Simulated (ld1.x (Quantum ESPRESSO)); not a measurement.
**Pd: an input that ld1.x accepts and what odd changes do to it**

Aim: generate and test a potential, then make single odd or senseless changes to its input and see how the program answers each.

Method: ld1.x (Quantum ESPRESSO) 7.5, LDA (PZ), fully relativistic.

9 further runs of the same task are left out: 6 that didn't finish, 3 set aside as unsound or not needed.

**1. Starting point**

Typed settings, in words:

* element: palladium (Pd, Z = 46)
* type: ultrasoft
* frozen core: [Ar] 3d10
* valence charge: 18
* reference configuration: 4s2 4p6 4d9 5s0 5p0 (charge +1)
* partial waves: 4s (bound): rcut 1.25, rcutus 1.45 bohr; 5s (bound, empty): rcut 1.25, rcutus 1.45 bohr; 4p (bound): rcut 1.70, rcutus 1.85 bohr; 5p (bound, empty): rcut 1.70, rcutus 1.85 bohr; 4d (bound): rcut 1.60, rcutus 2.00 bohr; 4d channel at -0.55 Ry: rcut 1.60, rcutus 2.00 bohr; 4f channel at 0.05 Ry: rcut 2.00, rcutus 2.40 bohr; 4f channel at 2.5 Ry: rcut 2.00, rcutus 2.40 bohr
* local potential: all-electron potential smoothed inside 1.90 bohr (lloc = -1)
* core correction: not asked for
* augmentation charge: PSQ, radius 1.40 bohr

The outer shells as boxes (Hund's rule for the drawing; the calculation is spin-unpolarised):

```
[Ar] core
3d [↑↓][↑↓][↑↓][↑↓][↑↓]
4s [↑↓]
4p [↑↓][↑↓][↑↓]
4d [↑↓][↑↓][↑↓][↑↓][↑ ]
5s [  ]
5p [  ][  ][  ]
```

**2. The unchanged input**

Pd.in reads:

```
 &input
   title='Pd', zed=46., rel=2, dft='PZ', iswitch=3,
   config='[Kr] 4d9 4f-2 5s0 5p0', rel_dist='average',
   nld=7, rlderiv=2.60, eminld=-9.0, emaxld=5.0, deld=0.04
 /
 &inputp
   pseudotype=3, tm=.true., lloc=-1, rcloc=1.90,
   nlcc=.false.,
   which_augfun='PSQ', rmatch_augfun=1.40,
   file_pseudopw='Pd.UPF', file_wfcaegen='ae.wfc', file_wfcncgen='nc.wfc', file_beta='beta', file_chi='chi', file_wfcusgen='us.wfc'
 /
8
4S  1  0   2.00   0.00  1.25  1.45  0.0
5S  2  0   0.00   0.00  1.25  1.45  0.0
4P  2  1   6.00   0.00  1.70  1.85  0.0
5P  3  1   0.00   0.00  1.70  1.85  0.0
4D  3  2   9.00   0.00  1.60  2.00  0.0
4D  3  2   0.00  -0.55  1.60  2.00  0.0
4F  4  3  -2.00   0.05  2.00  2.40  0.0
4F  4  3  -2.00   2.50  2.00  2.40  0.0
 &test
   configts(1)='4s2 4p6 4d9 5s0 5p0'
 /
```

Launch:

```console
$ ld1.x < Pd.in > Pd.out
```

Output in Pd.out (without the banner and most projector matrices):

```text
     Program LD1 v.7.5
     --------------------------- All-electron run ----------------------------

     Pd
     dirac relativistic calculation

     atomic number is 46.00
     dft =PZ   lsd =0 sic =0 latt =0  beta=0.20 tr2=1.0E-14
     Exchange-correlation= PZ
                           (   1   1   0   0   0   0   0)
     mesh =1235 r(mesh) =  99.12271 a.u. xmin = -7.00 dx = 0.01250
     1 Ry =  13.60569312 eV, c = 137.03599908

     n l j   nl                  e(Ry)          e(Ha)          e(eV)
     Spin orbit split results
     1 0 0.5 1S 1( 2.00)     -1773.7802      -886.8901    -24133.5092
     2 0 0.5 2S 1( 2.00)      -259.6939      -129.8469     -3533.3152
     2 1 0.5 2P 1( 2.00)      -241.0918      -120.5459     -3280.2208
     2 1 1.5 2P 1( 4.00)      -229.3941      -114.6971     -3121.0661
     3 0 0.5 3S 1( 2.00)       -47.4744       -23.7372      -645.9217
     3 1 0.5 3P 1( 2.00)       -40.1245       -20.0623      -545.9217
     3 1 1.5 3P 1( 4.00)       -38.0851       -19.0426      -518.1748
     4 0 0.5 4S 1( 2.00)        -7.1099        -3.5550       -96.7351
     4 1 0.5 4P 1( 2.00)        -4.8302        -2.4151       -65.7179
     4 1 1.5 4P 1( 4.00)        -4.4977        -2.2489       -61.1946
     3 2 1.5 3D 1( 4.00)       -25.0196       -12.5098      -340.4094
     3 2 2.5 3D 1( 6.00)       -24.6126       -12.3063      -334.8710
     4 2 1.5 4D 1( 3.60)        -1.1157        -0.5578       -15.1794
     4 2 2.5 4D 1( 5.40)        -1.0801        -0.5400       -14.6955
     5 0 0.5 5S 1( 0.00)        -0.8365        -0.4182       -11.3807
     5 1 0.5 5P 1( 0.00)        -0.4832        -0.2416        -6.5741
     5 1 1.5 5P 1( 0.00)        -0.4631        -0.2316        -6.3013
     Averaged results
     1 0     1S 1( 2.00)     -1773.7802      -886.8901    -24133.5092
     2 0     2S 1( 2.00)      -259.6939      -129.8469     -3533.3152
     2 1     2P 1( 6.00)      -233.2933      -116.6467     -3174.1177
     3 0     3S 1( 2.00)       -47.4744       -23.7372      -645.9217
     3 1     3P 1( 6.00)       -38.7649       -19.3825      -527.4238
     4 0     4S 1( 2.00)        -7.1099        -3.5550       -96.7351
     4 1     4P 1( 6.00)        -4.6085        -2.3043       -62.7024
     3 2     3D 1(10.00)       -24.7754       -12.3877      -337.0864
     4 2     4D 1( 9.00)        -1.0943        -0.5472       -14.8890
     5 0     5S 1( 0.00)        -0.8365        -0.4182       -11.3807
     5 1     5P 1( 0.00)        -0.4698        -0.2349        -6.3922

     final scf error:  2.8E-15 reached in  28 iterations

     Etot =  -10083.666881 Ry,   -5041.833441 Ha, -137195.277139 eV

     Ekin =   10529.757908 Ry,    5264.878954 Ha,  143264.654755 eV
     Encl =  -24415.909950 Ry,  -12207.954975 Ha, -332195.378096 eV
     Eh   =    4080.589021 Ry,    2040.294510 Ha,   55519.241975 eV
     Exc  =    -278.103860 Ry,    -139.051930 Ha,   -3783.795773 eV

     normalization and overlap integrals

     s(1S/1S) =  1.000000  <r> =   0.0319  <r2> =    0.0014  r(max) =   0.0207
     s(2S/2S) =  1.000000  <r> =   0.1381  <r2> =    0.0225  r(max) =   0.1175
     s(2P/2P) =  1.000000  <r> =   0.1172  <r2> =    0.0169  r(max) =   0.0904
     s(2P/2P) =  1.000000  <r> =   0.1222  <r2> =    0.0182  r(max) =   0.0950
     s(3S/3S) =  1.000000  <r> =   0.3798  <r2> =    0.1652  r(max) =   0.3443
     s(3P/3P) =  1.000000  <r> =   0.3717  <r2> =    0.1608  r(max) =   0.3275
     s(3P/3P) =  1.000000  <r> =   0.3826  <r2> =    0.1701  r(max) =   0.3401
     s(4S/4S) =  1.000000  <r> =   0.9445  <r2> =    1.0125  r(max) =   0.8469
     s(4P/4P) =  1.000000  <r> =   1.0179  <r2> =    1.1900  r(max) =   0.8903
     s(4P/4P) =  1.000000  <r> =   1.0501  <r2> =    1.2669  r(max) =   0.9129
     s(3D/3D) =  1.000000  <r> =   0.3559  <r2> =    0.1513  r(max) =   0.2819
     s(3D/3D) =  1.000000  <r> =   0.3594  <r2> =    0.1541  r(max) =   0.2819
     s(4D/4D) =  1.000000  <r> =   1.4505  <r2> =    2.5763  r(max) =   1.0875
     s(4D/4D) =  1.000000  <r> =   1.4728  <r2> =    2.6592  r(max) =   1.1012
     s(5S/5S) =  1.000000  <r> =   2.8463  <r2> =    9.2058  r(max) =   2.4202
     s(5P/5P) =  1.000000  <r> =   3.6013  <r2> =   14.8792  r(max) =   2.9932
     s(5P/5P) =  1.000000  <r> =   3.7115  <r2> =   15.7926  r(max) =   3.1076

     ------------------------ End of All-electron run ------------------------

     --------------------- Generating US pseudopotential ---------------------

      Generating local potential from pseudized AE potential:
      Matching radius rcloc =   1.9000

      Local pseudo, rcloc= 1.909 Estimated cut-off energy=     6.62 Ry

     Fully relativistic calculation: |psi|^2

     Wfc 4S LC norm =  0.99958738 SC norm =  0.00041262 missing  0.00000001

     Wfc 5S LC norm =  0.99995238 SC norm =  0.00004471 missing  0.00000292

     Wfc 4P LC norm =  0.99964371 SC norm =  0.00035628 missing  0.00000001

     Wfc 4P LC norm =  0.99966221 SC norm =  0.00033774 missing  0.00000004

     Wfc 5P LC norm =  0.99997091 SC norm =  0.00002878 missing  0.00000031

     Wfc 5P LC norm =  0.99997245 SC norm =  0.00002283 missing  0.00000472

     Wfc 4D LC norm =  0.99980949 SC norm =  0.00019047 missing  0.00000005

     Wfc 4D LC norm =  0.99981447 SC norm =  0.00018412 missing  0.00000141
      Wfc-us  4S rcutus= 1.450  Estimated cut-off energy=    25.81 Ry
      Wfc-us  5S rcutus= 1.450  Estimated cut-off energy=    51.33 Ry
      Wfc-us  4P rcutus= 1.861  Estimated cut-off energy=    25.20 Ry
      Wfc-us  4P rcutus= 1.861  Estimated cut-off energy=    25.05 Ry
      Wfc-us  5P rcutus= 1.861  Estimated cut-off energy=    47.37 Ry
      Wfc-us  5P rcutus= 1.861  Estimated cut-off energy=    47.04 Ry
      Wfc-us  4D rcutus= 2.006  Estimated cut-off energy=    29.16 Ry
      Wfc-us  4D rcutus= 2.006  Estimated cut-off energy=    29.12 Ry
      Wfc-us  4D rcutus= 2.006  Estimated cut-off energy=    35.02 Ry
      Wfc-us  4D rcutus= 2.006  Estimated cut-off energy=    34.13 Ry
      Wfc-us  4F rcutus= 2.390  Estimated cut-off energy=    24.84 Ry
      Wfc-us  4F rcutus= 2.390  Estimated cut-off energy=    24.84 Ry
      Wfc-us  4F rcutus= 2.390  Estimated cut-off energy=    30.18 Ry
      Wfc-us  4F rcutus= 2.390  Estimated cut-off energy=    30.17 Ry

     Q pseudized with Bessel functions
     Expected ecutrho=     268.5149 due to l1=  3   l2=  3

     ------------------- End of pseudopotential generation -------------------

     [... the all-electron block is printed once more ...]


     Computing logarithmic derivative in   2.59251
     Computing logarithmic derivative in   2.59251
     Computing the partial wave expansion
     R is outside the sphere for l=    0 j= 0.50
     R is outside the sphere for l=    0 j= 0.50
     R is outside the sphere for l=    1 j= 0.50
     R is outside the sphere for l=    1 j= 0.50
     R is outside the sphere for l=    1 j= 1.50
     R is outside the sphere for l=    1 j= 1.50
     R is outside the sphere for l=    2 j= 1.50
     R is outside the sphere for l=    2 j= 1.50
     R is outside the sphere for l=    2 j= 2.50
     R is outside the sphere for l=    2 j= 2.50
     R is outside the sphere for l=    3 j= 2.50
     R is outside the sphere for l=    3 j= 2.50
     R is outside the sphere for l=    3 j= 3.50
     R is outside the sphere for l=    3 j= 3.50

     ---------------------- Testing the pseudopotential ----------------------

     Pd
     dirac relativistic calculation

     atomic number is 46.00   valence charge is 18.00
     dft =PZ   lsd =0 sic =0 latt =0  beta=0.20 tr2=1.0E-14
     mesh =1235 r(mesh) =  99.12271 xmin = -7.00 dx = 0.01250

     n l  j  nl             e AE (Ry)       e PS (Ry)    De AE-PS (Ry)
     1 0 0.5 4S   1( 2.00)       -7.10990       -7.10990       -0.00000
     2 1 0.5 4P   1( 2.00)       -4.83018       -4.83018       -0.00000
     2 1 1.5 4P   1( 4.00)       -4.49772       -4.49772       -0.00000
     3 2 1.5 4D   1( 3.60)       -1.11567       -1.11567       -0.00000
     3 2 2.5 4D   1( 5.40)       -1.08010       -1.08010        0.00000
     2 0 0.5 5S   1( 0.00)       -0.83646       -0.83646        0.00000
     3 1 0.5 5P   1( 0.00)       -0.48319       -0.48318       -0.00001
     3 1 1.5 5P   1( 0.00)       -0.46314       -0.46314       -0.00000

     eps = 1.0E-16  iter =  4

     Etot =  -10083.666881 Ry,   -5041.833441 Ha, -137195.277139 eV
     Etotps =  -257.364768 Ry,    -128.682384 Ha,   -3501.626051 eV

     Ekin =      53.844941 Ry,      26.922470 Ha,     732.597738 eV
     Encl =    -499.251290 Ry,    -249.625645 Ha,   -6792.659841 eV
     Ehrt =     213.248499 Ry,     106.624250 Ha,    2901.393642 eV
     Ecxc =     -24.245344 Ry,     -12.122672 Ha,    -329.874716 eV
     Epseu=      -0.961573 Ry,      -0.480787 Ha,     -13.082873 eV

     ---------------------- End of pseudopotential test ----------------------
```

Run time: 3.4 s. Hardware: 1 thread, shared host. (Generation and the later configuration tests together.)

**3. Testing the new file in other configurations**

Pd.test.in reads:

```
 &input
   title='Pd', zed=46., rel=2, dft='PZ', iswitch=2,
   config='[Kr] 4d9 4f-2 5s0 5p0', rel_dist='average'
 /
 &test
   file_pseudo='Pd.UPF', nconf=8,
   configts(1)='4s2 4p6 4d9 5s0 5p0',
   configts(2)='4s2 4p6 4d10 5s0 5p0',
   configts(3)='4s2 4p6 4d8 5s0 5p0',
   configts(4)='4s2 4p6 4d7 5s0 5p0',
   configts(5)='4s1 4p6 4d10 5s0 5p0',
   configts(6)='4s2 4p6 4d9 5s1 5p0',
   configts(7)='4s2 4p5 4d10 5s0 5p0',
   configts(8)='4s2 4p6 4d9.5 5s0 5p0'
 /
```

Launch:

```console
$ ld1.x < Pd.test.in > Pd.test.out
```

Pd.test.out, the pseudopotential blocks:

```text
     ---------------------- Testing the pseudopotential ----------------------

     Pd
     dirac relativistic calculation

     atomic number is 46.00   valence charge is 18.00
     dft =PZ   lsd =0 sic =0 latt =0  beta=0.20 tr2=1.0E-14
     mesh =1235 r(mesh) =  99.12271 xmin = -7.00 dx = 0.01250

     n l  j  nl             e AE (Ry)       e PS (Ry)    De AE-PS (Ry)
     1 0 0.5 4S   1( 2.00)       -7.10990       -7.10990       -0.00000
     2 1 0.5 4P   1( 2.00)       -4.83018       -4.83018       -0.00000
     2 1 1.5 4P   1( 4.00)       -4.49772       -4.49772       -0.00000
     3 2 1.5 4D   1( 3.60)       -1.11567       -1.11567       -0.00000
     3 2 2.5 4D   1( 5.40)       -1.08010       -1.08010        0.00000
     2 0 0.5 5S   1( 0.00)       -0.83646       -0.83646        0.00000
     3 1 0.5 5P   1( 0.00)       -0.48319       -0.48318       -0.00001
     3 1 1.5 5P   1( 0.00)       -0.46314       -0.46314       -0.00000

     eps = 1.0E-16  iter =  4

     Etot =  -10083.666881 Ry,   -5041.833441 Ha, -137195.277139 eV
     Etotps =  -257.364768 Ry,    -128.682384 Ha,   -3501.626051 eV

     Ekin =      53.844941 Ry,      26.922470 Ha,     732.597738 eV
     Encl =    -499.251290 Ry,    -249.625645 Ha,   -6792.659841 eV
     Ehrt =     213.248499 Ry,     106.624250 Ha,    2901.393642 eV
     Ecxc =     -24.245344 Ry,     -12.122672 Ha,    -329.874716 eV
     Epseu=      -0.961573 Ry,      -0.480787 Ha,     -13.082873 eV

     ---------------------- End of pseudopotential test ----------------------

     ---------------------- Testing the pseudopotential ----------------------

     Pd
     [...]
     n l  j  nl             e AE (Ry)       e PS (Ry)    De AE-PS (Ry)
     1 0 0.5 4S   1( 2.00)       -6.27618       -6.28170        0.00552  !
     2 1 0.5 4P   1( 2.00)       -4.00109       -4.00240        0.00132
     2 1 1.5 4P   1( 4.00)       -3.67060       -3.67154        0.00094
     3 2 1.5 4D   1( 4.00)       -0.33682       -0.33670       -0.00012
     3 2 2.5 4D   1( 6.00)       -0.30456       -0.30441       -0.00016
     2 0 0.5 5S   1( 0.00)       -0.26616       -0.26661        0.00045
     3 1 0.5 5P   1( 0.00)       -0.03104       -0.02939       -0.00165
     3 1 1.5 5P   1( 0.00)       -0.02460       -0.02421       -0.00039

     eps = 2.7E-15  iter =  9

     Etot =  -10084.357268 Ry,   -5042.178634 Ha, -137204.670334 eV
     Etotps =  -258.055077 Ry,    -129.027539 Ha,   -3511.018189 eV
     dEtot_ae =      -0.690387 Ry
     dEtot_ps =      -0.690309 Ry,   Delta E=      -0.000078 Ry

     [...]
     ---------------------- End of pseudopotential test ----------------------

     ---------------------- Testing the pseudopotential ----------------------

     Pd
     [...]
     n l  j  nl             e AE (Ry)       e PS (Ry)    De AE-PS (Ry)
     1 0 0.5 4S   1( 2.00)       -8.12083       -8.11595       -0.00489
     2 1 0.5 4P   1( 2.00)       -5.83172       -5.82937       -0.00235
     2 1 1.5 4P   1( 4.00)       -5.49527       -5.49346       -0.00181
     3 2 1.5 4D   1( 3.20)       -2.04998       -2.04970       -0.00028
     3 2 2.5 4D   1( 4.80)       -2.01091       -2.01071       -0.00020
     2 0 0.5 5S   1( 0.00)       -1.51273       -1.51192       -0.00081
     3 1 0.5 5P   1( 0.00)       -1.06785       -1.07987        0.01202  !
     3 1 1.5 5P   1( 0.00)       -1.03480       -1.03820        0.00340

     eps = 5.2E-17  iter =  9

     Etot =  -10082.117408 Ry,   -5041.058704 Ha, -137174.195486 eV
     Etotps =  -255.815333 Ry,    -127.907666 Ha,   -3480.544915 eV
     dEtot_ae =       1.549473 Ry
     dEtot_ps =       1.549435 Ry,   Delta E=       0.000038 Ry

     [...]
     ---------------------- End of pseudopotential test ----------------------

     ---------------------- Testing the pseudopotential ----------------------

     Pd
     [...]
     n l  j  nl             e AE (Ry)       e PS (Ry)    De AE-PS (Ry)
     1 0 0.5 4S   1( 2.00)       -9.26314       -9.25716       -0.00598  !
     2 1 0.5 4P   1( 2.00)       -6.96034       -6.95438       -0.00595  !
     2 1 1.5 4P   1( 4.00)       -6.61802       -6.61312       -0.00490
     3 2 1.5 4D   1( 2.80)       -3.10164       -3.09968       -0.00197
     3 2 2.5 4D   1( 4.20)       -3.05894       -3.05715       -0.00179
     2 0 0.5 5S   1( 0.00)       -2.26987       -2.26861       -0.00127
     3 1 0.5 5P   1( 0.00)       -1.74463       -1.76937        0.02474  !
     3 1 1.5 5P   1( 0.00)       -1.69855       -1.70600        0.00745  !

     eps = 1.4E-16  iter =  9

     Etot =  -10079.574905 Ry,   -5039.787453 Ha, -137139.602974 eV
     Etotps =  -253.273714 Ry,    -126.636857 Ha,   -3445.964426 eV
     dEtot_ae =       4.091976 Ry
     dEtot_ps =       4.091054 Ry,   Delta E=       0.000922 Ry

     [...]
     ---------------------- End of pseudopotential test ----------------------
```

4 tests gave no usable energy difference (4s1 4p6 4d10 5s0 5p0; 4s2 4p6 4d9 5s1 5p0; 4s2 4p5 4d10 5s0 5p0; 4s2 4p6 4d9.5 5s0 5p0); the test run stopped with "negative rho".

The tests as a table, with energies relative to 4s2 4p6 4d9 5s0 5p0. The frozen-core shift comes from a second all-electron run, not shown, with the core orbitals held at their reference shape; it is that run's ΔE less the relaxed one.

```tsv
valence configuration	charge	ΔE all-electron (eV)	error AE − PS (meV)	frozen-core shift (meV)
4s2 4p6 4d10 5s0 5p0	0	-9.393	-1.1	0.0
4s2 4p6 4d8 5s0 5p0	+2	21.082	+0.5	+0.1
4s2 4p6 4d7 5s0 5p0	+3	55.674	+13	+1.2
```

(Part 1 of 2 ends here.)
